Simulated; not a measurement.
# H₂ on a two-dimensional sheet of SiGe of the honeycomb type: a line through a two-coordinate scan

How does the energy of H₂ on a two-dimensional sheet of SiGe of the honeycomb type (8 atoms of substrate and one adsorbate in a 2 × 2 cell) vary with distance H9-H10, at height of the H2 axis above the plane of Si1 = 1.41 Å?

Program: an electronic-structure code. Level of theory: DFT PBE+D3(BJ), scalar-relativistic, plane waves, PAW. These are calculated values, not measurements.

8 further runs of the same task are left out: 8 set aside as unsound or not needed. Runs told in other sessions of the task aren't counted.

### 1 Starting point

It takes space group Cm (No. 8, monoclinic). Conventional cell: a = 13.582 Å, b = 7.841 Å, c = 18.588 Å, α = 90.00°, β = 90.00°, γ = 90.00°. Si (site symmetry m) has 3 Ge at 2.34 Å in its first shell of neighbours. Around Si (site symmetry 1) lie 3 Ge at 2.34 Å. Around Si (site symmetry m) lie 2 H at 1.62 to 2.03 Å and 3 Ge at 2.34 Å. Ge (site symmetry m) has 3 Si at 2.34 Å in its first shell of neighbours. Around Ge (site symmetry 1) lie 3 Si at 2.34 Å. Ge (site symmetry m) has 2 H at 2.15 to 2.47 Å and 3 Si at 2.34 Å in its first shell of neighbours. H (site symmetry m) is surrounded by 1 H at 0.65 Å.

Coordinates:

```cif
data_structure
_symmetry_space_group_name_H-M 'P 1'
_symmetry_Int_Tables_number 1
_cell_length_a 7.8413
_cell_length_b 7.8413
_cell_length_c 18.5880
_cell_angle_alpha 90.000
_cell_angle_beta 90.000
_cell_angle_gamma 120.000
_cell_volume 989.78
loop_
_atom_site_label
_atom_site_type_symbol
_atom_site_fract_x
_atom_site_fract_y
_atom_site_fract_z
_atom_site_occupancy
Si1 Si 0.16667 0.33333 0.24683 1
Si2 Si 0.16667 0.83333 0.24683 1
Si3 Si 0.66667 0.33333 0.24683 1
Si4 Si 0.66667 0.83333 0.24683 1
Ge1 Ge 0.33333 0.16667 0.21519 1
Ge2 Ge 0.33333 0.66667 0.21519 1
Ge3 Ge 0.83333 0.16667 0.21519 1
Ge4 Ge 0.83333 0.66667 0.21519 1
H1 H 0.72607 0.77393 0.32268 1
H2 H 0.77393 0.72607 0.32268 1
```

This is the geometry of the first run shown, built on a cell relaxed beforehand with the same method.

### 2 The scan

Atoms count from 1 in the order of the input.

H2 lies flat over one site of a rigid substrate while its bond length and height are varied.

First coordinate, distance H9-H10: 8 values from 0.650 to 2.650 Å. Second coordinate, height of the H2 axis above the plane of Si1: 9 values from 0.45 to 3.60 Å.

Nothing else is relaxed. Points are written as (first, second).

### 3 Grid point (0.650 Å, 1.41 Å)

A dipole layer in the vacuum cancels the field that periodic copies would set up if the slab's two faces differ.

Input file input.yaml:

```yaml
crystal:
  lattice:
    - [7.8413017966, -1.0e-10, 0.0]
    - [-3.9206508982, 6.7907665546, 0.0]
    - [0.0, 0.0, 18.5880098198]
  atoms:
    - { symbol: Si, position: [0.1666666667, 0.3333333333, 0.2468263071] }
    - { symbol: Si, position: [0.1666666667, 0.8333333333, 0.2468263071] }
    - { symbol: Si, position: [0.6666666667, 0.3333333333, 0.2468263071] }
    - { symbol: Si, position: [0.6666666667, 0.8333333333, 0.2468263071] }
    - { symbol: Ge, position: [0.3333333333, 0.1666666667, 0.2151924837] }
    - { symbol: Ge, position: [0.3333333333, 0.6666666667, 0.2151924837] }
    - { symbol: Ge, position: [0.8333333333, 0.1666666667, 0.2151924837] }
    - { symbol: Ge, position: [0.8333333333, 0.6666666667, 0.2151924837] }
    - { symbol: H, position: [0.7260704482, 0.7739295518, 0.3226816576] }
    - { symbol: H, position: [0.7739295518, 0.7260704482, 0.3226816576] }
basis:
  ecutwfc: 420
kpoints:
  mp_grid: { grid: [6, 6, 1] }
hamiltonian:
  xc: pbe
  pseudopotentials: { kind: paw, paw: { folder: soft_1 } }
  dispersion: d3bj
scf:
  occupations: { method: gaussian, width: 0.1 }
output:
  forces: true
  eigenvalues: true
efield:
  axis: 3
  dipole_correction: true
  ramp_width: 0.04
```

Launch:

```
dft run input.yaml --threads 1 --pin off --max-ram 3072MiB --backend cpu --events-out ev --progress --plain --runs-dir out
```

Output, shortened:

```text
Warning: RAYON_NUM_THREADS=1 ignored (pool sized by the plan → 1); use --threads N
[...]
Pseudopotentials: kind: paw
Pseudopotential: Si, paw, valence charge 4, recommended cutoff 420 eV (normal), <dir>
Pseudopotential: Ge, paw, valence charge 14, recommended cutoff 420 eV (normal), <dir>
Pseudopotential: H, paw, valence charge 1, recommended cutoff 420 eV (normal), <dir>
Functional definition: PBE
[...]
Crystal: 10 atoms, lattice volume = 989.783 Å³
Basis set: ecut = 420 eV, 19293 PW (Γ), exchange–correlation on 108×108×250 points (8 copies of the dense FFT grid, shifted against one another)
Bands: 47, of which v1, the nominal top of the filled ones, is band 37 counted from 1 (36 counted from 0)
Symmetry: 2 space group operations
Space group: Cm (ITA 8), of the structure as read, at distance tolerance 1.0e-4 Å
k-points: 13 of 36 (time reversal used)
[...]
SCF iter   1: F=—  HF=-19750.758755 eV  |F-HF|=—  |Δ(HF+E_count)|=         —  Δρ=2.30e-2  dr2=4.61e0  ethr=3.10e-3  p=0.000 e·Å  D=5.29e-7 V/Å  ΔV_dip=-0.00 eV  dr2_dipole=1.44e-4  V_vac-E_F(+/−)=5.68/5.68 eV  ⟨swp⟩=14.0  Hψ=3501  notcnv=0
[...]
SCF iter   9: F=-19749.394028 eV  HF=-19749.394028 eV  |F-HF|=4.06e-7  |Δ(HF+E_count)|=   7.30e-7  Δρ=1.91e-6  dr2=4.11e-8  ethr=1.35e-10  p=0.113 e·Å  D=2.07e-2 V/Å  ΔV_dip=-0.38 eV  dr2_dipole=1.11e-9  V_vac-E_F(+/−)=4.11/4.49 eV  ⟨swp⟩=19.5  Hψ=3612  notcnv=0
[...]
SCF converged after 9 iterations
Free energy (F): -19749.394028 eV
[...]
E sigma→0 (E₀):  -19749.390895 eV
Entropy (-TS):   -0.006266 eV (-0.627 meV/atom)
Fermi energy:    -2.200385 eV
Dipole field:    D = 0.020678 V/Å  (p = 0.113106 e·Å, saw-weighted, corrected)
Work function:   Φ+ = 4.1100 eV   Φ− = 4.4943 eV
Levels:          The Fermi level and band energies are counted from a zero that moves with the ramp; work functions are not
[...]
--- Forces (eV/Å), atoms counted from 1 ---
  atom   1  Si     0.08405768    -0.04853073     0.13776859
  atom   2  Si    -0.18708947    -0.01003931     0.09745429
  atom   3  Si    -0.08485044     0.16704389     0.09745429
  atom   4  Si    -1.23998953     0.71590829    -2.11704653
  atom   5  Ge    -0.05970626     0.03447143    -0.06166636
  atom   6  Ge    -0.00905187    -0.10409793    -0.21098861
  atom   7  Ge     0.08562552     0.05988812    -0.21098861
  atom   8  Ge     1.03920086    -0.59998289    -1.53005909
[...]
--- Band table (eV; the first three rows and the last of 13) ---
[...]
```

It took 25 s on 1 thread of Intel Xeon 6975P-C (Granite Rapids), shared host; peak memory 1 GiB.

From the log: work function 4.11 eV (top face), 4.49 eV (bottom face); gap on the mesh 0.18 eV, too small against the smearing to count; dipole along +c 0.113 e·Å per cell.

### 4 Grid point (0.919 Å, 1.41 Å)

input.yaml: that of step 3 with these lines changed.

```diff
@@ -14,4 +14,4 @@
     - { symbol: Ge, position: [0.8333333333, 0.6666666667, 0.2151924837] }
-    - { symbol: H, position: [0.7260704482, 0.7739295518, 0.3226816576] }
-    - { symbol: H, position: [0.7739295518, 0.7260704482, 0.3226816576] }
+    - { symbol: H, position: [0.7161672952, 0.7838327048, 0.3226816576] }
+    - { symbol: H, position: [0.7838327048, 0.7161672952, 0.3226816576] }
 basis:
```

Launch:

```
dft run input.yaml --threads 1 --pin off --max-ram 3072MiB --backend cpu --events-out ev --progress --plain --runs-dir out
```

Output, shortened:

```text
Warning: RAYON_NUM_THREADS=1 ignored (pool sized by the plan → 1); use --threads N
[...]
[... 5 set-up lines as earlier in the session ...]
[...]
Crystal: 10 atoms, lattice volume = 989.783 Å³
Basis set: ecut = 420 eV, 19293 PW (Γ), exchange–correlation on 108×108×250 points (8 copies of the dense FFT grid, shifted against one another)
Bands: 47, of which v1, the nominal top of the filled ones, is band 37 counted from 1 (36 counted from 0)
[... 2 set-up lines as earlier in the session ...]
k-points: 13 of 36 (time reversal used)
[...]
SCF converged after 9 iterations
Free energy (F): -19749.806018 eV
[...]
E sigma→0 (E₀):  -19749.800740 eV
Entropy (-TS):   -0.010556 eV (-1.056 meV/atom)
Fermi energy:    -2.312632 eV
Dipole field:    D = 0.012009 V/Å  (p = 0.065689 e·Å, saw-weighted, corrected)
Work function:   Φ+ = 4.3029 eV   Φ− = 4.5262 eV
Levels:          The Fermi level and band energies are counted from a zero that moves with the ramp; work functions are not
[...]
--- Forces (eV/Å), atoms counted from 1 ---
  atom   1  Si    -0.00931990     0.00538085     0.09965798
  atom   2  Si    -0.03608928     0.04011031     0.08336324
  atom   3  Si    -0.05278119     0.01119908     0.08336324
  atom   4  Si    -0.95023665     0.54861939    -1.07321409
  atom   5  Ge     0.02098268    -0.01211435    -0.11653987
  atom   6  Ge    -0.19206240    -0.20358134    -0.21476819
  atom   7  Ge     0.08027541     0.26812159    -0.21476819
  atom   8  Ge     1.03527973    -0.59771903    -0.81202391
[...]
--- Band table (eV; the first three rows and the last of 13) ---
[...]
```

Run time: 24 s. Hardware: 1 thread of Intel Xeon 6975P-C (Granite Rapids), shared host; peak memory 1 GiB.

From the log: work function 4.30 eV (top face), 4.53 eV (bottom face); dipole along +c 0.066 e·Å per cell.

### 5 The run at (1.495 Å, 1.41 Å)

input.yaml: that of step 4 with these lines changed.

```diff
@@ -14,4 +14,4 @@
     - { symbol: Ge, position: [0.8333333333, 0.6666666667, 0.2151924837] }
-    - { symbol: H, position: [0.7161672952, 0.7838327048, 0.3226816576] }
-    - { symbol: H, position: [0.7838327048, 0.7161672952, 0.3226816576] }
+    - { symbol: H, position: [0.6949620309, 0.8050379691, 0.3226816576] }
+    - { symbol: H, position: [0.8050379691, 0.6949620309, 0.3226816576] }
 basis:
```

Launch:

```
dft run input.yaml --threads 1 --pin off --max-ram 3072MiB --backend cpu --events-out ev --progress --plain --runs-dir out
```

Output, shortened:

```text
[...]
SCF converged after 9 iterations
Free energy (F): -19749.937421 eV
[...]
E sigma→0 (E₀):  -19749.931071 eV
Entropy (-TS):   -0.012699 eV (-1.270 meV/atom)
Fermi energy:    -2.412888 eV
Dipole field:    D = -0.006659 V/Å  (p = -0.036427 e·Å, saw-weighted, corrected)
Work function:   Φ+ = 4.5655 eV   Φ− = 4.4417 eV
Levels:          The Fermi level and band energies are counted from a zero that moves with the ramp; work functions are not
[...]
--- Forces (eV/Å), atoms counted from 1 ---
  atom   1  Si    -0.03618659     0.02089234     0.02325994
  atom   2  Si     0.51962901     0.08030330    -0.00624307
  atom   3  Si     0.19026981    -0.49016357    -0.00624307
  atom   4  Si    -0.54337197     0.31371595    -0.01794514
  atom   5  Ge    -0.02916818     0.01684026    -0.14372388
  atom   6  Ge    -0.58113176    -0.19871819    -0.24614772
  atom   7  Ge    -0.11847088     0.60263397    -0.24614772
  atom   8  Ge     0.49249187    -0.28434032     0.90737841
[...]
--- Band table (eV; the first three rows and the last of 13) ---
[...]
```

Wall time 27 s (1 thread of Intel Xeon 6975P-C (Granite Rapids), shared host); peak memory 1 GiB.

Read from this run: work function 4.57 eV (top face), 4.44 eV (bottom face); dipole along +c -0.036 e·Å per cell.

### 6 Point (1.849 Å, 1.41 Å)

input.yaml: that of step 5 with these lines changed.

```diff
@@ -14,4 +14,4 @@
     - { symbol: Ge, position: [0.8333333333, 0.6666666667, 0.2151924837] }
-    - { symbol: H, position: [0.6949620309, 0.8050379691, 0.3226816576] }
-    - { symbol: H, position: [0.8050379691, 0.6949620309, 0.3226816576] }
+    - { symbol: H, position: [0.6819296288, 0.8180703712, 0.3226816576] }
+    - { symbol: H, position: [0.8180703712, 0.6819296288, 0.3226816576] }
 basis:
```

Launch:

```
dft run input.yaml --threads 1 --pin off --max-ram 3072MiB --backend cpu --events-out ev --progress --plain --runs-dir out
```

Output, shortened:

```text
[...]
SCF converged after 9 iterations
Free energy (F): -19750.173771 eV
[...]
E sigma→0 (E₀):  -19750.169580 eV
Entropy (-TS):   -0.008384 eV (-0.838 meV/atom)
Fermi energy:    -2.371853 eV
Dipole field:    D = -0.010426 V/Å  (p = -0.057027 e·Å, saw-weighted, corrected)
Work function:   Φ+ = 4.5542 eV   Φ− = 4.3603 eV
Levels:          The Fermi level and band energies are counted from a zero that moves with the ramp; work functions are not
[...]
--- Forces (eV/Å), atoms counted from 1 ---
  atom   1  Si    -0.03743808     0.02161488    -0.01030102
  atom   2  Si     0.69860711     0.10762565    -0.02603716
  atom   3  Si     0.25609701    -0.65882433    -0.02603716
  atom   4  Si    -0.52301744     0.30196426    -0.37289135
  atom   5  Ge    -0.05692531     0.03286584    -0.14688320
  atom   6  Ge    -0.67784136    -0.18960665    -0.27390341
  atom   7  Ge    -0.17471651     0.68183116    -0.27390341
  atom   8  Ge     0.32783262    -0.18927425     1.31064023
[...]
--- Band table (eV; the first three rows and the last of 13) ---
[...]
```

It took 31 s on 1 thread of Intel Xeon 6975P-C (Granite Rapids), shared host; peak memory 1 GiB.

This gives work function 4.55 eV (top face), 4.36 eV (bottom face); gap on the mesh 0.08 eV, too small against the smearing to count; dipole along +c -0.057 e·Å per cell.

### 7 Grid point (2.235 Å, 1.41 Å)

input.yaml: that of step 6 with these lines changed.

```diff
@@ -14,4 +14,4 @@
     - { symbol: Ge, position: [0.8333333333, 0.6666666667, 0.2151924837] }
-    - { symbol: H, position: [0.6819296288, 0.8180703712, 0.3226816576] }
-    - { symbol: H, position: [0.8180703712, 0.6819296288, 0.3226816576] }
+    - { symbol: H, position: [0.6677191565, 0.8322808435, 0.3226816576] }
+    - { symbol: H, position: [0.8322808435, 0.6677191565, 0.3226816576] }
 basis:
```

Launch:

```
dft run input.yaml --threads 1 --pin off --max-ram 3072MiB --backend cpu --events-out ev --progress --plain --runs-dir out
```

Output, shortened:

```text
Warning: RAYON_NUM_THREADS=1 ignored (pool sized by the plan → 1); use --threads N
[...]
[... 5 set-up lines as earlier in the session ...]
[...]
Crystal: 10 atoms, lattice volume = 989.783 Å³
Basis set: ecut = 420 eV, 19293 PW (Γ), exchange–correlation on 108×108×250 points (8 copies of the dense FFT grid, shifted against one another)
Bands: 47, of which v1, the nominal top of the filled ones, is band 37 counted from 1 (36 counted from 0)
[... 2 set-up lines as earlier in the session ...]
k-points: 13 of 36 (time reversal used)
[...]
SCF converged after 11 iterations
Free energy (F): -19750.317462 eV
[...]
E sigma→0 (E₀):  -19750.315388 eV
Entropy (-TS):   -0.004149 eV (-0.415 meV/atom)
Fermi energy:    -2.312265 eV
Dipole field:    D = -0.011623 V/Å  (p = -0.063576 e·Å, saw-weighted, corrected)
Work function:   Φ+ = 4.5036 eV   Φ− = 4.2875 eV
Levels:          The Fermi level and band energies are counted from a zero that moves with the ramp; work functions are not
[...]
--- Forces (eV/Å), atoms counted from 1 ---
  atom   1  Si    -0.05268022     0.03041494    -0.02485140
  atom   2  Si     0.78080577     0.14257153    -0.01531547
  atom   3  Si     0.26693232    -0.74748340    -0.01531547
  atom   4  Si    -0.46409944     0.26794793    -0.69383617
  atom   5  Ge    -0.07292977     0.04210602    -0.17772197
  atom   6  Ge    -0.72255321    -0.22021412    -0.32090259
  atom   7  Ge    -0.17056558     0.73585649    -0.32090259
  atom   8  Ge     0.29719042    -0.17158297     1.45749516
[...]
--- Band table (eV; the first three rows and the last of 13) ---
[...]
```

It took 31 s on 1 thread of Intel Xeon 6975P-C (Granite Rapids), shared host; peak memory 1 GiB.

From the log: work function 4.50 eV (top face), 4.29 eV (bottom face); gap on the mesh 0.17 eV, too small against the smearing to count; dipole along +c -0.064 e·Å per cell.

### 8 The run at (2.650 Å, 1.41 Å)

input.yaml: that of step 7 with these lines changed.

```diff
@@ -14,4 +14,4 @@
     - { symbol: Ge, position: [0.8333333333, 0.6666666667, 0.2151924837] }
-    - { symbol: H, position: [0.6677191565, 0.8322808435, 0.3226816576] }
-    - { symbol: H, position: [0.8322808435, 0.6677191565, 0.3226816576] }
+    - { symbol: H, position: [0.6524410581, 0.8475589419, 0.3226816576] }
+    - { symbol: H, position: [0.8475589419, 0.6524410581, 0.3226816576] }
 basis:
```

Launch:

```
dft run input.yaml --threads 1 --pin off --max-ram 3072MiB --backend cpu --events-out ev --progress --plain --runs-dir out
```

Output, shortened:

```text
Warning: RAYON_NUM_THREADS=1 ignored (pool sized by the plan → 1); use --threads N
[...]
[... 5 set-up lines as earlier in the session ...]
[...]
Crystal: 10 atoms, lattice volume = 989.783 Å³
Basis set: ecut = 420 eV, 19293 PW (Γ), exchange–correlation on 108×108×250 points (8 copies of the dense FFT grid, shifted against one another)
Bands: 47, of which v1, the nominal top of the filled ones, is band 37 counted from 1 (36 counted from 0)
[... 2 set-up lines as earlier in the session ...]
k-points: 13 of 36 (time reversal used)
[...]
SCF converged after 11 iterations
Free energy (F): -19750.345248 eV
[...]
E sigma→0 (E₀):  -19750.343788 eV
Entropy (-TS):   -0.002921 eV (-0.292 meV/atom)
Fermi energy:    -2.218193 eV
Dipole field:    D = -0.011781 V/Å  (p = -0.064439 e·Å, saw-weighted, corrected)
Work function:   Φ+ = 4.4117 eV   Φ− = 4.1927 eV
Levels:          The Fermi level and band energies are counted from a zero that moves with the ramp; work functions are not
[...]
--- Forces (eV/Å), atoms counted from 1 ---
  atom   1  Si    -0.07419608     0.04283713    -0.02416173
  atom   2  Si     0.81738152     0.17785618     0.03039659
  atom   3  Si     0.25466279    -0.79680125     0.03039659
  atom   4  Si    -0.45259450     0.26130556    -0.46367978
  atom   5  Ge    -0.08998634     0.05195364    -0.22899309
  atom   6  Ge    -0.74897016    -0.28513727    -0.38767304
  atom   7  Ge    -0.12754896     0.79119582    -0.38767304
  atom   8  Ge     0.36184806    -0.20891308     1.50944208
[...]
--- Band table (eV; the first three rows and the last of 13) ---
[...]
```

Run time: 32 s. Hardware: 1 thread of Intel Xeon 6975P-C (Granite Rapids), shared host; peak memory 1 GiB.

Read from this run: work function 4.41 eV (top face), 4.19 eV (bottom face); gap on the mesh 0.20 eV, too small against the smearing to count; dipole along +c -0.064 e·Å per cell.

### 9 What came out

| distance H9-H10 (Å) | step | energy (eV) | slope (eV per Å) |
| --- | --- | --- | --- |
| 0.650 | 3 | 0.95 | −5.63 |
| 0.750 | – | 0.61 | −1.64 |
| 0.919 | 4 | 0.54 | 0.08 |
| 1.181 | – | 0.57 | −0.17 |
| 1.495 | 5 | 0.41 | −0.71 |
| 1.849 | 6 | 0.17 | −0.55 |
| 2.235 | 7 | 0.028 | −0.21 |
| 2.650 | 8 | 0.00 | 0.06 |

Energies count from the lowest point of the line. Rows without a step come from runs not printed here or follow by symmetry. Slopes come from the forces (and the stress, where the cell changes), not from differences of energies.

What this shows: The lowest point computed on the line is at 2.650 Å. The highest point computed, at 0.650 Å, lies 0.95 eV above the lowest. This is one cut through a surface in two coordinates; the map's lowest point lies off it. The gap on the mesh closes on part of the grid. The runs have no spin polarisation; an open-shell atom or a torn bond's fragment regains its moment more than about 2.3 Å from its partners, so points where that holds lie too high, by up to some tenths of an eV; an intact closed-shell molecule is not affected.
